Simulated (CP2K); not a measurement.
**RbNa (SMILES [Na][Rb]): GFN2-xTB**

What is the vertical ionisation energy of RbNa at GFN2-xTB? 

The calculation is run with CP2K 2026.2.

4 further runs of the same task are left out: 1 that didn't finish, 3 set aside as unsound or not needed.

## (1) The molecule

RbNa: 2 atoms, total charge 0, spin state singlet. As SMILES, `[Na][Rb]`. The coordinates come from a PBE0-D4/def2-TZVP relaxation.

Bond lengths: Na1–Rb2 3.700 Å.

## (2) The energy at GFN2-xTB

The input, qs.inp:

```
&GLOBAL
    PROJECT_NAME qs
    RUN_TYPE ENERGY
    PRINT_LEVEL MEDIUM
&END GLOBAL

&FORCE_EVAL
    METHOD QUICKSTEP
    &DFT
        CHARGE 0
        MULTIPLICITY 1
        &QS
            METHOD XTB
            EPS_DEFAULT 1.0E-10
            &XTB
                GFN_TYPE TBLITE
                &TBLITE
                    METHOD GFN2
                &END TBLITE
                CHECK_ATOMIC_CHARGES F
            &END XTB
        &END QS
        &POISSON
            PERIODIC NONE
            POISSON_SOLVER ANALYTIC
        &END POISSON
        &SCF
            SCF_GUESS ATOMIC
            EPS_SCF 1.0E-07
            MAX_SCF 150
            ADDED_MOS 8
            &DIAGONALIZATION
                ALGORITHM STANDARD
            &END DIAGONALIZATION
            &MIXING
                METHOD DIRECT_P_MIXING
                ALPHA 0.4
            &END MIXING
            &SMEAR ON
                METHOD FERMI_DIRAC
                ELECTRONIC_TEMPERATURE [K] 300
            &END SMEAR
        &END SCF
        &PRINT
            &MOMENTS
                PERIODIC F
                REFERENCE COM
                MAX_MOMENT 1
            &END MOMENTS
            &MO ON
                ENERGIES T
                OCCUPATION_NUMBERS T
                NDIGITS 6
                &EACH
                    QS_SCF 0
                &END EACH
                ADD_LAST NUMERIC
            &END MO
            &HIRSHFELD OFF
            &END HIRSHFELD
        &END PRINT
    &END DFT
    &SUBSYS
        &CELL
            ABC [angstrom] 12 12 15.7
            PERIODIC NONE
        &END CELL
        &COORD
            Na     0.000000     0.000000    -0.211020
            Rb     0.000000     0.000000     3.489100
        &END COORD
        &TOPOLOGY
            &CENTER_COORDINATES
            &END CENTER_COORDINATES
        &END TOPOLOGY
    &END SUBSYS
&END FORCE_EVAL
```

The run is started by

```
OMP_NUM_THREADS=1 cp2k.psmp -i qs.inp > qs.out 2>&1
```

Standard output:

```text
CP2K| version string:                                       CP2K version 2026.2
[...]
 GLOBAL| Method name                                                        CP2K
[...]
 GLOBAL| Run type                                                         ENERGY
[...]
                             - Atoms:                                          2
[...]
                             - Spherical basis functions:                      8
[...]
 Number of electrons:                                                          2
[...]
  *** SCF run converged in    12 steps ***
[...]
  Fermi energy:                                                -0.14044669099682
[...]
 TB_DIPOLE| Moment [Debye]          0.00000000       0.00000000       0.36214357
 TB_DIPOLE| Derivative [a.u.]       0.00000000       0.00000000       0.00000000
[...]
 ENERGY| Total FORCE_EVAL ( QS ) energy [hartree]             -0.404173304477296
[...]
```

It took 0.2 s on 1 thread of Arm Neoverse V2, shared host.

## (3) The doublet cation, same level

The input, gas.inp:

```
&force_eval
  method QUICKSTEP
  &dft
    charge 1
    multiplicity 2
    spin_polarized T
    # Quickstep
    &qs
      method XTB
      eps_default 1.0E-10
      &xtb
        gfn_type TBLITE
        &tblite
          method GFN2
        &end
        check_atomic_charges F
      &end
    &end
    &poisson
      periodic NONE
      poisson_solver ANALYTIC
    &end
    &scf
      scf_guess ATOMIC
      eps_scf 1.0E-07
      max_scf 150
      added_mos 8
      &diagonalization
        algorithm STANDARD
      &end
      &mixing
        method DIRECT_P_MIXING
        alpha 0.4
      &end
      &smear ON
        method FERMI_DIRAC
        electronic_temperature [K] 300
        fixed_magnetic_moment 1.0
      &end
    &end
    &print
      &moments
        periodic F
        reference COM
        max_moment 1
      &end
      &mo ON
        energies T
        occupation_numbers T
        ndigits 6
        &each
          qs_scf 0
        &end
        add_last NUMERIC
      &end
      &hirshfeld OFF
      &end
    &end
  &end
  &subsys
    # vacuum box
    &cell
      abc 12 12 15.7
      periodic NONE
    &end
    &coord
      Na     0.000000     0.000000    -0.211020
      Rb     0.000000     0.000000     3.489100
    &end
    &topology
      &center_coordinates
      &end
    &end
  &end
&end

&global
  project gas
  run_type ENERGY
  print_level MEDIUM
&end
```

The run is started by

```
OMP_NUM_THREADS=1 cp2k.psmp gas.inp > gas.out
```

Standard output:

```text
CP2K| version string:                                       CP2K version 2026.2
[...]
 GLOBAL| Method name                                                        CP2K
[...]
 GLOBAL| Run type                                                         ENERGY
[...]
                             - Atoms:                                          2
[...]
                             - Spherical basis functions:                      8
[...]
 Number of electrons:                                                          1
[...]
  *** SCF run converged in    10 steps ***
[...]
  Fermi energy:                                                -0.19469674127454
[...]
 TB_DIPOLE| Moment [Debye]          0.00000000       0.00000000      -5.00673968
 TB_DIPOLE| Derivative [a.u.]       0.00000000       0.00000000       0.00000000
[...]
 ENERGY| Total FORCE_EVAL ( QS ) energy [hartree]             -0.104166098681788
[...]
```

Wall time 0.22 s (1 thread of Arm Neoverse V2, shared host).

## (4) Summary of results

At GFN2-xTB:

| quantity | value |
| --- | --- |
| singlet RbNa: total energy | -0.40417 Eh |
| singlet RbNa: dipole moment (from atomic charges alone) | 0.36 D |
| singlet RbNa: HOMO energy | -4.87 eV |
| singlet RbNa: LUMO energy | -2.87 eV |
| singlet RbNa: HOMO–LUMO gap | 1.99 eV |
| singlet RbNa: dispersion energy | -0.58 kJ/mol |
| doublet cation: total energy | -0.10417 Eh |
| doublet cation: HOMO energy (highest over α and β) | -12.32 eV |
| doublet cation: LUMO energy (lowest over α and β) | -11.98 eV |
| doublet cation: dispersion energy | -0.52 kJ/mol |
| vertical ionisation energy (to the doublet cation) | 8.164 eV |

The vertical ionisation energy comes to 8.16 eV (188 kcal/mol). No empirical shift is applied, and without it xTB methods put this difference several eV too high. The dipole (singlet RbNa) comes from point charges on the atoms alone, without atomic dipoles, so it is partial.
